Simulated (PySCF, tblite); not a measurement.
**C₇H₁₄BN: geometry, infrared bands and NMR shifts**

What infrared bands and NMR shifts should C₇H₁₄BN (`C#[N+][B@@-](C)(C=C)C(C)C`) show?

Computed with tblite 0.8.0 and PySCF 2.14.0, with density-fitted response routines of our own, on a single molecule in the gas phase. Atoms are numbered from 0 throughout.

## 1. The starting structure

23 atoms, charge 0, multiplicity 1; geometry from: force field or distance geometry start.

Bonds of the start (Å): C0–N1 1.16, N1–B2 1.48, B2–C3 1.61, B2–C4 1.54, C4–C5 1.33, B2–C6 1.55, C6–C7 1.49, C6–C8 1.53, C0–H9 1.08, C3–H10 1.11, C3–H11 1.11, C3–H12 1.11, C4–H13 1.11, C5–H14 1.10, C5–H15 1.09, C6–H16 1.11, C7–H17 1.09, C7–H18 1.12, C7–H19 1.10, C8–H20 1.12, C8–H21 1.10, C8–H22 1.12.

## 2. Optimising the geometry with GFN2-xTB

What the job is given:

```
{"job": {"kind": "relax", "xc": "GFN2-xTB", "basis": "xTB"}, "charge": 0, "multiplicity": 1}
C     -1.494200    -0.039500     2.352000
N     -1.127000    -0.133100     1.258700
B     -0.599600    -0.274900    -0.116100
C     -1.262300    -1.620800    -0.711000
C     -1.166500     0.866000    -0.980700
C     -1.060000     2.169100    -0.732500
C      0.939800    -0.481800    -0.139400
C      1.772000     0.504200    -0.888000
C      1.500300    -0.529500     1.281800
H     -1.871800     0.046100     3.363600
H     -0.652700    -2.500500    -0.433900
H     -1.320600    -1.477400    -1.808300
H     -2.302200    -1.685900    -0.334900
H     -1.708700     0.627000    -1.921700
H     -0.545000     2.565700     0.153900
H     -1.497100     2.899100    -1.413000
H      1.170400    -1.488400    -0.554500
H      1.666400     1.541000    -0.557700
H      2.844100     0.237800    -0.684800
H      1.662700     0.420500    -1.983700
H      2.545000    -0.127800     1.254400
H      0.930600     0.101500     1.975000
H      1.571700    -1.591200     1.631300
```

On the command line:

```
$ OMP_NUM_THREADS=1 python probes_run.py task.json out
```

This one command runs all jobs of the session in turn.

Log:

```text
step      E/eV     max force
  0    -711.45159    2.574
  1    -711.74744    1.285
  2    -711.82185    2.827
  3    -711.87970    2.457
  4    -711.95695    1.425
  5    -712.04175    0.733
  6    -712.11117    0.476
  7    -712.13047    0.375
  8    -712.15846    0.363
  9    -712.17743    0.431
 10    -712.19181    0.271
 11    -712.20068    0.201
 12    -712.20902    0.223
 13    -712.21844    0.299
 14    -712.23038    0.394
 15    -712.24256    0.319
 16    -712.25141    0.181
 17    -712.25692    0.175
 18    -712.26212    0.201
 19    -712.26913    0.275
 20    -712.27832    0.264
 21    -712.28853    0.227
 22    -712.29843    0.253
 23    -712.30826    0.247
 24    -712.31861    0.232
 25    -712.32884    0.232
 26    -712.33761    0.181
 27    -712.34488    0.185
 28    -712.35133    0.206
 29    -712.35695    0.193
 30    -712.35938    0.175
 31    -712.36394    0.125
 32    -712.36621    0.102
 33    -712.36975    0.105
 34    -712.37194    0.119
 35    -712.37519    0.119
 36    -712.37760    0.095
 37    -712.37967    0.081
 38    -712.38107    0.082
 39    -712.38238    0.085
 40    -712.38348    0.077
 41    -712.38437    0.058
 42    -712.38509    0.065
 43    -712.38578    0.067
 44    -712.38647    0.066
 45    -712.38712    0.050
 46    -712.38772    0.054
 47    -712.38836    0.066
 48    -712.38922    0.099
 49    -712.39036    0.102
 50    -712.39164    0.069
 51    -712.39283    0.077
 52    -712.39390    0.079
 53    -712.39493    0.102
 54    -712.39582    0.079
 55    -712.39643    0.045
 56    -712.39686    0.042
 57    -712.39729    0.055
 58    -712.39773    0.059
 59    -712.39805    0.046
 60    -712.39823    0.032
 61    -712.39838    0.029
 62    -712.39862    0.049
 63    -712.39900    0.060
 64    -712.39952    0.056
 65    -712.40007    0.060
 66    -712.40061    0.073
 67    -712.40117    0.080
 68    -712.40173    0.072
 69    -712.40220    0.046
 70    -712.40254    0.038
 71    -712.40285    0.041
 72    -712.40322    0.048
 73    -712.40367    0.053
 74    -712.40407    0.045
 75    -712.40437    0.032
 76    -712.40463    0.046
 77    -712.40488    0.043
 78    -712.40515    0.056
 79    -712.40541    0.038
 80    -712.40565    0.038
 81    -712.40588    0.041
 82    -712.40621    0.050
 83    -712.40655    0.052
 84    -712.40683    0.043
 85    -712.40707    0.031
 86    -712.40726    0.040
 87    -712.40743    0.039
 88    -712.40757    0.043
 89    -712.40772    0.035
 90    -712.40785    0.031
 91    -712.40801    0.040
 92    -712.40820    0.035
 93    -712.40837    0.036
 94    -712.40852    0.029
 95    -712.40869    0.035
 96    -712.40893    0.053
 97    -712.40931    0.078
 98    -712.40981    0.109
 99    -712.41031    0.061
100    -712.41053    0.073
101    -712.41091    0.052
102    -712.41110    0.046
103    -712.41151    0.043
104    -712.41170    0.055
105    -712.41189    0.029
106    -712.41199    0.036
107    -712.41207    0.085
108    -712.41220    0.055
109    -712.41237    0.055
110    -712.41263    0.046
111    -712.41278    0.029
112    -712.41305    0.045
113    -712.41334    0.064
114    -712.41371    0.065
115    -712.41406    0.042
116    -712.41433    0.036
117    -712.41453    0.046
118    -712.41476    0.049
119    -712.41514    0.055
120    -712.41578    0.053
121    -712.41623    0.058
122    -712.41663    0.052
123    -712.41704    0.052
124    -712.41767    0.059
125    -712.41855    0.079
126    -712.41930    0.120
127    -712.42035    0.057
128    -712.42112    0.051
129    -712.42185    0.077
130    -712.42258    0.102
131    -712.42326    0.063
132    -712.42373    0.068
133    -712.42405    0.056
134    -712.42445    0.052
135    -712.42500    0.109
136    -712.42594    0.081
137    -712.42707    0.068
138    -712.42887    0.090
139    -712.43093    0.090
140    -712.43219    0.147
141    -712.43443    0.174
142    -712.43645    0.213
143    -712.43943    0.203
144    -712.44265    0.111
145    -712.44535    0.190
146    -712.44956    0.124
147    -712.45286    0.171
148    -712.45381    0.336
149    -712.45574    0.118
150    -712.45646    0.212
151    -712.45773    0.062
152    -712.45847    0.058
153    -712.45963    0.101
154    -712.46096    0.110
155    -712.46231    0.120
156    -712.46330    0.091
157    -712.46410    0.126
158    -712.46475    0.112
159    -712.46582    0.133
160    -712.46702    0.118
161    -712.46848    0.142
162    -712.47010    0.114
163    -712.47200    0.142
164    -712.47378    0.130
165    -712.47562    0.129
166    -712.47752    0.115
167    -712.48042    0.131
168    -712.48232    0.166
169    -712.48495    0.105
170    -712.48682    0.116
171    -712.48741    0.209
172    -712.48974    0.167
173    -712.49080    0.100
174    -712.49219    0.072
175    -712.49293    0.068
176    -712.49407    0.089
177    -712.49482    0.081
178    -712.49543    0.063
179    -712.49616    0.053
180    -712.49690    0.052
181    -712.49735    0.068
182    -712.49780    0.071
183    -712.49830    0.058
184    -712.49875    0.062
185    -712.49914    0.050
186    -712.49961    0.046
187    -712.50017    0.043
188    -712.50077    0.043
189    -712.50116    0.043
190    -712.50158    0.046
191    -712.50198    0.047
192    -712.50254    0.042
193    -712.50323    0.075
194    -712.50378    0.052
195    -712.50431    0.085
196    -712.50465    0.065
197    -712.50506    0.045
198    -712.50531    0.044
199    -712.50573    0.032
200    -712.50601    0.031
201    -712.50626    0.031
202    -712.50644    0.032
203    -712.50660    0.022
204    -712.50673    0.019
205    -712.50684    0.021
206    -712.50695    0.022
207    -712.50703    0.020
208    -712.50711    0.022
209    -712.50719    0.018
210    -712.50729    0.027
211    -712.50742    0.032
212    -712.50762    0.037
213    -712.50792    0.036
214    -712.50832    0.048
215    -712.50871    0.046
216    -712.50908    0.062
217    -712.50955    0.046
218    -712.51006    0.037
219    -712.51038    0.052
220    -712.51073    0.034
221    -712.51089    0.057
222    -712.51103    0.039
223    -712.51115    0.028
224    -712.51136    0.030
225    -712.51146    0.034
226    -712.51161    0.035
227    -712.51173    0.024
228    -712.51185    0.018
229    -712.51192    0.018
230    -712.51198    0.015
231    -712.51201    0.011
232    -712.51203    0.017
233    -712.51204    0.013
234    -712.51204    0.007
```

Along the way: (not every step is listed)

| step | energy from step 0 (eV) | largest force (eV/Å) |
| --- | --- | --- |
| 0 | 0.0000 | 2.5741 |
| 1 | -0.2958 | 1.2854 |
| 2 | -0.3703 | 2.8274 |
| 3 | -0.4281 | 2.4568 |
| 4 | -0.5054 | 1.4253 |
| 5 | -0.5902 | 0.7330 |
| 6 | -0.6596 | 0.4757 |
| 7 | -0.6789 | 0.3748 |
| 8 | -0.7069 | 0.3631 |
| 30 | -0.9078 | 0.1749 |
| 52 | -0.9423 | 0.0786 |
| 74 | -0.9525 | 0.0447 |
| 96 | -0.9573 | 0.0530 |
| 118 | -0.9632 | 0.0492 |
| 140 | -0.9806 | 0.1471 |
| 162 | -1.0185 | 0.1143 |
| 184 | -1.0472 | 0.0622 |
| 206 | -1.0554 | 0.0220 |
| 228 | -1.0603 | 0.0181 |
| 229 | -1.0603 | 0.0180 |
| 230 | -1.0604 | 0.0150 |
| 231 | -1.0604 | 0.0110 |
| 232 | -1.0604 | 0.0169 |
| 233 | -1.0604 | 0.0134 |
| 234 | -1.0604 | 0.0066 |

Distances of close pairs at the start and the end, largest changes first:

| bond | before (Å) | after (Å) | change (Å) |
| --- | --- | --- | --- |
| B2–C6 | 1.553 | 1.663 | +0.110 |
| B2–C4 | 1.540 | 1.611 | +0.071 |
| C6–C7 | 1.492 | 1.529 | +0.037 |
| C8–H22 | 1.120 | 1.087 | -0.033 |
| C7–H18 | 1.123 | 1.090 | -0.033 |
| N1–B2 | 1.479 | 1.447 | -0.033 |
| C0–H9 | 1.083 | 1.052 | -0.031 |
| C8–H20 | 1.120 | 1.090 | -0.029 |

The next job starts from the end point, and lists it.

## 3. Harmonic vibrations with GFN2-xTB

What the job is given:

```
{"job": {"kind": "ir", "xc": "GFN2-xTB", "basis": "xTB"}, "charge": 0, "multiplicity": 1}
C     -1.040150     0.803962     2.148017
N     -0.846043     0.315285     1.127266
B     -0.554234    -0.242844    -0.174941
C     -1.339767    -1.678887    -0.269006
C     -1.094324     0.779996    -1.296072
C     -1.735166     1.924515    -1.130302
C      1.100389    -0.388560    -0.258601
C      1.801472     0.967159    -0.170512
C      1.682519    -1.334560     0.790788
H     -1.217417     1.238834     3.089801
H     -1.126163    -2.325209     0.578713
H     -1.043550    -2.207991    -1.170041
H     -2.417446    -1.538144    -0.311814
H     -0.902715     0.457874    -2.314059
H     -1.969684     2.320691    -0.152287
H     -2.063541     2.534883    -1.959197
H      1.323158    -0.810705    -1.243770
H      1.650693     1.419175     0.809479
H      2.874508     0.859078    -0.328641
H      1.410926     1.649344    -0.921890
H      2.761331    -1.428259     0.665016
H      1.493666    -0.962330     1.797412
H      1.246785    -2.326323     0.704720
```

Log:

```text
mode    cm-1     km/mol
  1      46.9      0.51
  2      51.6      1.06
  3      72.9     11.06
  4      92.2      9.80
  5     141.4      0.28
  6     177.1      1.02
  7     203.7      0.22
  8     214.2      0.35
  9     229.1      0.57
 10     248.7      0.84
 11     303.5      3.41
 12     321.0      0.77
 13     336.3      2.40
 14     406.1      1.79
 15     463.4      3.70
 16     495.1      0.87
 17     580.2      3.79
 18     606.7     15.87
 19     609.2     34.10
 20     623.7     31.66
 21     794.2      6.24
 22     820.2     21.30
 23     898.6      7.09
 24     938.5      4.30
 25     944.1      0.27
 26     956.4      1.79
 27     972.0     21.19
 28     988.7     20.68
 29    1002.1     17.12
 30    1039.1      9.17
 31    1046.1      0.70
 32    1098.8      3.64
 33    1140.9      1.73
 34    1176.4      7.17
 35    1263.3     18.35
 36    1289.9     19.15
 37    1319.2      2.12
 38    1378.1      3.28
 39    1407.8      0.45
 40    1420.7      0.78
 41    1435.7      5.66
 42    1503.7      0.17
 43    1508.4      0.82
 44    1512.7      2.48
 45    1514.7      0.26
 46    1518.7      1.53
 47    1526.0      0.34
 48    1684.0      9.65
 49    2223.5    272.84
 50    2933.4     37.88
 51    2992.9      1.99
 52    2997.1    124.79
 53    3003.6      2.39
 54    3010.4     91.00
 55    3021.1     44.37
 56    3024.3     59.72
 57    3031.8     43.94
 58    3036.5     39.67
 59    3044.3     41.48
 60    3049.8     38.71
 61    3057.1     55.94
 62    3064.1    111.09
 63    3347.8    160.90
```

The strongest bands and the atoms that carry them (share of the mass-weighted mode):

| cm⁻¹ | km/mol | atoms |
| --- | --- | --- |
| 2224 | 272.8 | N1 50 %, C0 39 % |
| 2997 | 124.8 | H18 40 %, H20 28 %, H17 15 % |
| 3010 | 91.0 | H17 37 %, H21 32 %, H18 13 %, H20 11 % |
| 3021 | 44.4 | H13 79 % |
| 3024 | 59.7 | H12 47 %, H10 35 % |
| 3057 | 55.9 | H14 69 %, H15 26 % |
| 3064 | 111.1 | H15 63 %, H14 23 % |
| 3348 | 160.9 | H9 86 %, C0 13 % |

## 4. NMR shieldings: PBE0/pcSseg-1

Settings changed since step 3:

```diff
@@ -1,2 +1,2 @@
-{"job": {"kind": "ir", "xc": "GFN2-xTB", "basis": "xTB"}, "charge": 0, "multiplicity": 1}
+{"job": {"kind": "nmr", "xc": "PBE0", "basis": "pcSseg-1"}, "charge": 0, "multiplicity": 1}
 C     -1.040150     0.803962     2.148017
```

Method: GIAO PBE0/pcSseg-1 NMR shielding, non-relativistic, gas phase.

Log:

```text
coarse grid: 18432 points
cycle   1  E = -354.0278539059  dE =  1.017e+00  |g| = 7.248e-01  |ddm| = 4.111e+00
cycle   2  E = -353.5053837907  dE =  5.225e-01  |g| = 1.569e+00  |ddm| = 2.073e+00
cycle   3  E = -354.1738612098  dE = -6.685e-01  |g| = 2.217e-01  |ddm| = 1.519e+00
cycle   4  E = -354.1847942469  dE = -1.093e-02  |g| = 8.653e-02  |ddm| = 2.262e-01
cycle   5  E = -354.1862229331  dE = -1.429e-03  |g| = 3.601e-02  |ddm| = 8.018e-02
cycle   6  E = -354.1865392743  dE = -3.163e-04  |g| = 5.833e-03  |ddm| = 3.074e-02
cycle   7  E = -354.1865451771  dE = -5.903e-06  |g| = 2.644e-03  |ddm| = 5.748e-03
final grid: 175864 points
cycle   8  E = -354.2380889339  dE = -6.597e-05  |g| = 1.096e-02  |ddm| = 4.271e-02
cycle   9  E = -354.2380499393  dE =  3.899e-05  |g| = 1.715e-02  |ddm| = 2.043e-02
cycle  10  E = -354.2381136379  dE = -6.370e-05  |g| = 4.853e-03  |ddm| = 1.298e-02
cycle  11  E = -354.2381187174  dE = -5.079e-06  |g| = 4.840e-04  |ddm| = 2.782e-03
cycle  12  E = -354.2381187607  dE = -4.332e-08  |g| = 2.490e-04  |ddm| = 5.962e-04
cycle  13  E = -354.2381187759  dE = -1.514e-08  |g| = 6.517e-05  |ddm| = 2.452e-04
cycle  14  E = -354.2381187769  dE = -1.021e-09  |g| = 1.815e-05  |ddm| = 6.678e-05
cycle  15  E = -354.2381187770  dE = -8.731e-11  |g| = 4.299e-06  |ddm| = 2.268e-05
converged SCF energy = -354.2381187770

GIAO shielding tensors (ppm)
atom      isotropic    diamagn.    paramagn.     s11        s22        s33       span
  0 C       74.387     266.128    -191.740      0.518      5.429    217.215    216.697
  1 N       25.465     326.710    -301.244   -145.366   -132.793    354.555    499.921
  2 B      126.740     183.957     -57.217    120.337    125.917    133.964     13.627
  3 C      175.525     249.338     -73.813    165.392    171.950    189.234     23.843
  4 C       23.616     259.092    -235.476   -113.370     15.937    168.282    281.652
  5 C       70.161     254.356    -184.194    -47.716     88.124    170.076    217.792
  6 C      159.186     248.440     -89.254    153.242    160.655    163.662     10.420
  7 C      165.462     247.870     -82.408    149.436    160.175    186.775     37.339
  8 C      166.714     247.335     -80.621    153.879    158.763    187.499     33.619
  9 H       27.261      31.324      -4.062     22.695     23.297     35.793     13.098
 10 H       31.579      31.484       0.095     27.506     30.310     36.921      9.415
 11 H       31.571      31.248       0.323     27.558     29.027     38.127     10.568
 12 H       31.686      30.134       1.551     27.592     29.377     38.088     10.496
 13 H       24.981      32.718      -7.737     20.720     25.554     28.671      7.951
 14 H       26.652      33.188      -6.536     23.282     25.600     31.075      7.793
 15 H       26.168      28.949      -2.782     23.018     24.782     30.702      7.684
 16 H       30.824      33.996      -3.172     27.868     28.442     36.162      8.294
 17 H       31.490      32.594      -1.104     27.698     30.969     35.802      8.104
 18 H       30.851      30.562       0.289     26.320     28.150     38.083     11.763
 19 H       30.436      31.646      -1.210     24.572     30.387     36.349     11.777
 20 H       30.679      30.098       0.581     26.157     28.021     37.860     11.704
 21 H       31.326      31.913      -0.586     27.335     30.712     35.932      8.597
 22 H       30.347      31.120      -0.773     24.811     29.602     36.629     11.818
```

Run time: 48 s. Hardware: 1 thread of Arm Neoverse V2, shared host; peak memory 1.1 GiB.

The references, computed at this level on geometries of the same kind, shield at (ppm): 1H TMS 31.72, 13C TMS 186.9, 15N NH3 267.7, 11B BF3·OEt2 100.1. Their shielding less the atom's gives the shift. The references are single molecules in the gas phase, so shifts against H2O, NH3, PH3, H3PO4 or CFCl3 are not on the usual liquid scales and can be off by tens of ppm. Atoms listed in one row are averaged.

| atoms | environment | σ (ppm) | δ (ppm) | δ scaled to CDCl3 |
| --- | --- | --- | --- | --- |
| C4 | alkene CH | 23.6 | 163.3 | 157.5 |
| C5 | terminal =CH2 carbon | 70.2 | 116.8 | 112.0 |
| C0 | nitrilium-type carbon | 74.4 | 112.5 | 107.9 |
| C6 | sp3 CH bonded to B | 159.2 | 27.7 | 25.2 |
| C7 | methyl carbon | 165.5 | 21.5 | 19.0 |
| C8 | methyl carbon | 166.7 | 20.2 | 17.8 |
| C3 | methyl carbon bonded to B | 175.5 | 11.4 | 9.2 |
| H13 | hydrogen on an alkene CH | 24.98 | 6.74 | 6.46 |
| H15 | hydrogen on a terminal =CH2 carbon | 26.17 | 5.55 | 5.34 |
| H14 | hydrogen on a terminal =CH2 carbon | 26.65 | 5.06 | 4.88 |
| H9 | hydrogen on a nitrilium-type carbon | 27.26 | 4.46 | 4.31 |
| H20, H21, H22 | hydrogen on a methyl carbon | 30.78 | 0.93 | 0.98 |
| H16 | hydrogen on an sp3 CH bonded to B | 30.82 | 0.89 | 0.95 |
| H17, H18, H19 | hydrogen on a methyl carbon | 30.93 | 0.79 | 0.85 |
| H10, H11, H12 | hydrogen on a methyl carbon bonded to B | 31.61 | 0.11 | 0.20 |
| N1 | donor nitrogen of a Lewis adduct | 25.5 | 242.3 | – |
| B2 | boron bonded to 3 C, N | 126.7 | -26.7 | – |

The scaled column applies a straight-line fit of computed shieldings to shifts measured in CDCl3 (root-mean-square error 0.16 ppm for H, 1.9 ppm for C).

The run also stored atomic charges by several schemes (e):

| atoms | Mulliken | IAO | Hirshfeld | ESP fit |
| --- | --- | --- | --- | --- |
| C0 | 0.15 | 0.03 | 0.16 | -0.19 |
| N1 | -0.16 | 0.10 | 0.05 | 0.27 |
| B2 | 0.51 | 0.04 | 0.05 | 0.07 |
| C3 | -0.46 | -0.53 | -0.20 | -0.64 |
| C4 | -0.38 | -0.21 | -0.10 | -0.10 |
| C5 | -0.19 | -0.34 | -0.13 | -0.52 |
| C6 | -0.51 | -0.19 | -0.08 | 0.40 |
| C7 | -0.21 | -0.41 | -0.13 | -0.53 |
| C8 | -0.21 | -0.41 | -0.13 | -0.53 |

Mayer bond orders: C0–N1 2.64, N1–B2 0.62, B2–C3 0.96, B2–C4 0.83, C4–C5 2.01, B2–C6 0.81, C6–C7 1.05, C6–C8 1.05.

## 5. What came out

| quantity | value |
| --- | --- |
| strongest single infrared mode (GFN2-xTB) | 2224 cm⁻¹, 273 km/mol |
| zero-point energy (GFN2-xTB) | 121.7 kcal/mol |
| 13C shifts against TMS (PBE0/pcSseg-1) | 163.3, 116.8, 112.5, 27.7, 21.5, 20.2, 11.4 ppm |
| 1H shifts against TMS (PBE0/pcSseg-1, means over atoms taken as alike) | 6.74, 5.55, 5.06, 4.46, 0.93, 0.89, 0.79, 0.11 ppm |
| 15N shifts against NH3 (PBE0/pcSseg-1) | 242.3 ppm |
| 11B shifts against BF3·OEt2 (PBE0/pcSseg-1) | -26.7 ppm |

What this shows: Relaxing lowered the energy by 1.060 eV in 234 steps; the close pair that moved most is B2–C6, from 1.553 to 1.663 Å. No mode is imaginary among the 63: a minimum at this level. The strongest single mode, at 2224 cm⁻¹, moves mainly N1 and C0. GFN2-xTB is a fitted tight-binding method: band positions and strengths are rough. Its intensities can rank the bands wrongly. C4 (alkene CH) lies farthest downfield among carbon, at 163.3 ppm; an sp2 carbon of a C=C bond. H13 (hydrogen on an alkene CH) lies farthest downfield among hydrogen, at 6.74 ppm; attached to an sp2 carbon and in the plane of the double bond. At PBE0/pcSseg-1: Shielding is most anisotropic at N1 (span 500 ppm, paramagnetic term -301 ppm).
